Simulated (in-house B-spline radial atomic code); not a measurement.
# Rg⁸³⁺: RPA and G0W0 on different mean-field starts

G0W0 and RPA are one-shot methods. How much does the choice of start matter for Rg⁸³⁺?

Method: RPA, second order, AC-SOSEX and G0W0 (contour deformation) on a non-relativistic mean field, all electrons; no spin-orbit coupling, Breit or QED terms. Code: an in-house B-spline radial atomic code, version 1.

### Step 1. What is computed

* element: roentgenium (Z = 111)
* charge: +83
* electrons: 28
* configuration: [Ar] 3d10 (taken from the isoelectronic series)
* Hamiltonian: non-relativistic, point nucleus
* starts: Hartree-Fock, PBE, LDA (VWN5), r2SCAN0

The outer shells:

Rg83+
```
[Ar] core
3d [↑↓][↑↓][↑↓][↑↓][↑↓]
```

### Step 2. The run with the Hartree-Fock start

The run's settings:

```ini
Z = 111
electrons = 28.0
configuration = [Ar] 3d10
hamiltonian = nr
method = hf
lmax = 9
spin_polarised = False
box_radius = 1.44
intervals = 47
```

The run is started by

```bash
> python run_gw.py task.json out
```

task.json lists these runs, among others, and the program works through them in turn.

Results of the run (chosen fields of its result record, rounded):

```text
{
  "status": "converged",
  "energies [hartree]": {
    "mean_field": -32954.81679,
    "exx_total": -32954.81679,
    "exchange": -346.0559336,
    "rpa": -2.1850629,
    "rpa_summed": -2.1536462,
    "direct_second_order": -2.2347393,
    "second_order_exchange": 0.63200753,
    "sosex": 0.62471523
  },
  "rpa_by_multipole [hartree]": [-0.439188, -0.836349, -0.365306, -0.243274, -0.125815, -0.0743998, -0.0364651, -0.0200702, -0.00866766, -0.0032347, -0.000757197, -0.000119265],
  "polarisability [bohr^3: independent particles, RPA]": [0.000327406, 0.000311439],
  "gap [hartree]": 194.7083,
  "levels [hartree]": [
    {"name": "3d", "occ": 1, "e": -442.0787, "sx": -15.31574, "vxc": -15.31574, "sc": 0.08371861, "z": 0.9989197, "qp": -441.998, "tail": -0.003075877},
    {"name": "3p", "occ": 1, "e": -464.158, "sx": -15.42186, "vxc": -15.42186, "sc": 0.1600469, "z": 0.9988903, "qp": -464.0005, "tail": -0.002536557},
    {"name": "3s", "occ": 1, "e": -476.5954, "sx": -15.65261, "vxc": -15.65261, "sc": 0.193837, "z": 0.9988852, "qp": -476.4038, "tail": -0.0022865},
    {"name": "2p", "occ": 1, "e": -1190.774, "sx": -32.33458, "vxc": -32.33458, "sc": 0.5336785, "z": 0.9132278, "qp": -1190.242, "tail": -0.001392873},
    {"name": "4s", "occ": 0, "e": -247.3704, "sx": -1.860164, "vxc": -1.860164, "sc": -0.06882316, "z": 0.9997219, "qp": -247.4398, "tail": -0.000592314}
  ]
}
```

Run time: 0.6 s. Hardware: 1 thread, shared host.

In the record, exx_total is the Hartree-Fock functional on the start's orbitals, rpa_summed the RPA energy up to lmax and rpa the same with the tail beyond it, gap the smallest same-spin excitation energy of the start. For a level, e is the start's value, sx and sc the exchange and correlation self-energies, vxc the start's own term, z the quasi-particle weight, and qp = e + sx − vxc + sc + tail. Deeper levels of weight under 0.85 meet poles of the self-energy and are not shown.

Highest level 3d: -12029.57 eV in the start, -12027.38 eV after G0W0, weight 1.00.

The largest part of the RPA energy comes from multipole 1 (39 % of the sum).

### Step 3. The run with the PBE start

The settings differ from step 2 so:

```diff
@@ -4,3 +4,3 @@
 hamiltonian = nr
-method = hf
+method = pbe,pbe
 lmax = 9
```

From the record:

```text
{
  "status": "converged",
  "energies [hartree]": {
    "mean_field": -32953.88655,
    "exx_total": -32954.80613,
    "exchange": -345.9979718,
    "rpa": -2.2211141,
    "rpa_summed": -2.1895892,
    "direct_second_order": -2.2731436,
    "second_order_exchange": 0.64157365,
    "sosex": 0.63394911
  },
  "rpa_by_multipole [hartree]": [-0.448858, -0.851096, -0.370877, -0.246652, -0.127263, -0.0751387, -0.0367101, -0.020168, -0.00870168, -0.00324571, -0.000759527, -0.000119611],
  "polarisability [bohr^3: independent particles, RPA]": [0.000338474, 0.000321528],
  "gap [hartree]": 188.4948,
  "levels [hartree]": [
    {"name": "3d", "occ": 1, "e": -437.8174, "sx": -15.31949, "vxc": -11.04543, "sc": 0.09274723, "z": 0.9988226, "qp": -442.0018, "tail": -0.003085204},
    {"name": "3p", "occ": 1, "e": -459.0172, "sx": -15.40875, "vxc": -10.26054, "sc": 0.1712831, "z": 0.9987806, "qp": -463.9966, "tail": -0.002544095},
    {"name": "3s", "occ": 1, "e": -470.7603, "sx": -15.621, "vxc": -9.784651, "sc": 0.2057584, "z": 0.9987707, "qp": -476.3932, "tail": -0.002291317},
    {"name": "2p", "occ": 1, "e": -1179.221, "sx": -32.33991, "vxc": -20.77539, "sc": 0.7681146, "z": 0.9799257, "qp": -1190.019, "tail": -0.001424278},
    {"name": "4s", "occ": 0, "e": -249.3226, "sx": -1.908518, "vxc": -3.867056, "sc": -0.07215817, "z": 0.9996968, "qp": -247.4368, "tail": -0.0006068607}
  ]
}
```

It took 0.6 s on 1 thread, shared host.

Highest level 3d: -11913.62 eV in the start, -12027.48 eV after G0W0, weight 1.00.

### Step 4. The run with the LDA (VWN5) start

The settings differ from step 3 so:

```diff
@@ -4,3 +4,3 @@
 hamiltonian = nr
-method = pbe,pbe
+method = lda,vwn
 lmax = 9
```

From the record:

```text
{
  "status": "converged",
  "energies [hartree]": {
    "mean_field": -32940.49798,
    "exx_total": -32954.79894,
    "exchange": -345.927862,
    "rpa": -2.2214143,
    "rpa_summed": -2.1898946,
    "direct_second_order": -2.2734766,
    "second_order_exchange": 0.6416071,
    "sosex": 0.63397886
  },
  "rpa_by_multipole [hartree]": [-0.449137, -0.851172, -0.370883, -0.246635, -0.127249, -0.0751255, -0.0367039, -0.0201646, -0.00870034, -0.00324522, -0.000759389, -0.000119586],
  "polarisability [bohr^3: independent particles, RPA]": [0.000338663, 0.000321704],
  "gap [hartree]": 188.7052,
  "levels [hartree]": [
    {"name": "3d", "occ": 1, "e": -437.7532, "sx": -15.31863, "vxc": -10.96822, "sc": 0.09290166, "z": 0.9988214, "qp": -442.0138, "tail": -0.00308457},
    {"name": "3p", "occ": 1, "e": -458.9047, "sx": -15.40455, "vxc": -10.13444, "sc": 0.1713115, "z": 0.9987797, "qp": -464.006, "tail": -0.002543242},
    {"name": "3s", "occ": 1, "e": -470.5777, "sx": -15.61235, "vxc": -9.586835, "sc": 0.2057048, "z": 0.99877, "qp": -476.3998, "tail": -0.00229026},
    {"name": "2p", "occ": 1, "e": -1179.025, "sx": -32.3364, "vxc": -20.54666, "sc": 0.772352, "z": 0.9812835, "qp": -1190.043, "tail": -0.001424605},
    {"name": "4s", "occ": 0, "e": -249.048, "sx": -1.913357, "vxc": -3.595934, "sc": -0.07225158, "z": 0.9996966, "qp": -247.4383, "tail": -0.0006082047}
  ]
}
```

Wall time 0.5 s (1 thread, shared host).

The 3d level moves from -11911.87 to -12027.81 eV (weight 1.00).

### Step 5. The run with the r2SCAN0 start

The settings differ from step 4 so:

```diff
@@ -4,3 +4,3 @@
 hamiltonian = nr
-method = lda,vwn
+method = r2scan0
 lmax = 9
```

From the record:

```text
{
  "status": "converged",
  "energies [hartree]": {
    "mean_field": -32955.82569,
    "exx_total": -32954.81363,
    "exchange": -346.0348186,
    "rpa": -2.2065717,
    "rpa_summed": -2.1751569,
    "direct_second_order": -2.2577017,
    "second_order_exchange": 0.63755842,
    "sosex": 0.63006428
  },
  "rpa_by_multipole [hartree]": [-0.445134, -0.845467, -0.36858, -0.245202, -0.126583, -0.0747626, -0.0365545, -0.0200913, -0.00867102, -0.00323453, -0.00075694, -0.000119186],
  "polarisability [bohr^3: independent particles, RPA]": [0.000334165, 0.000317568],
  "gap [hartree]": 191.1592,
  "levels [hartree]": [
    {"name": "3d", "occ": 1, "e": -439.2154, "sx": -15.31708, "vxc": -12.44788, "sc": 0.08928567, "z": 0.9988608, "qp": -441.9984, "tail": -0.003074552},
    {"name": "3p", "occ": 1, "e": -460.8582, "sx": -15.4174, "vxc": -12.11428, "sc": 0.1671806, "z": 0.9988229, "qp": -463.9967, "tail": -0.002534961},
    {"name": "3s", "occ": 1, "e": -472.9303, "sx": -15.64151, "vxc": -11.97551, "sc": 0.2014854, "z": 0.9988146, "qp": -476.3971, "tail": -0.002283826},
    {"name": "2p", "occ": 1, "e": -1183.431, "sx": -32.33719, "vxc": -24.98763, "sc": 0.7485441, "z": 0.9740648, "qp": -1190.034, "tail": -0.001410976},
    {"name": "4s", "occ": 0, "e": -248.0562, "sx": -1.893513, "vxc": -2.584056, "sc": -0.07083233, "z": 0.9997073, "qp": -247.4371, "tail": -0.0005998178}
  ]
}
```

Wall time 0.6 s (1 thread, shared host).

The 3d level moves from -11951.66 to -12027.39 eV (weight 1.00).

### Step 6. All runs in one table

```csv
start,level,mean field (eV),G0W0 (eV),weight,RPA (hartree),RPA+SOSEX (hartree),"α, direct RPA (bohr³)",time
Hartree-Fock,3d,-12029.57,-12027.38,0.999,-2.18506,-1.56035,0.0003114,0.6 s
PBE,3d,-11913.62,-12027.48,0.999,-2.22111,-1.58716,0.0003215,0.6 s
LDA (VWN5),3d,-11911.87,-12027.81,0.999,-2.22141,-1.58744,0.0003217,0.5 s
r2SCAN0,3d,-11951.66,-12027.39,0.999,-2.20657,-1.57651,0.0003176,0.6 s
```

Times are single runs on a shared host.

### Step 7. Summary of results

| quantity | value |
| --- | --- |
| highest level, mean field (range over the runs) | -12029.57 to -11911.87 eV |
| highest level, G0W0 (range over the runs) | -12027.81 to -12027.38 eV |
| RPA correlation energy | -2.221 to -2.185 hartree |
| RPA+SOSEX | -1.5874 to -1.5603 hartree |

In words: Across the starts the mean-field level varies by 118 eV and the G0W0 level by 0.43 eV (0.36 % as much). Semilocal starts leave the level too high; G0W0 lowers it by 114 to 116 eV. The RPA energy is largest in size on LDA (VWN5) and smallest on Hartree-Fock, 1.6 % apart. For so heavy an element the non-relativistic levels are a model, not the real atom's.
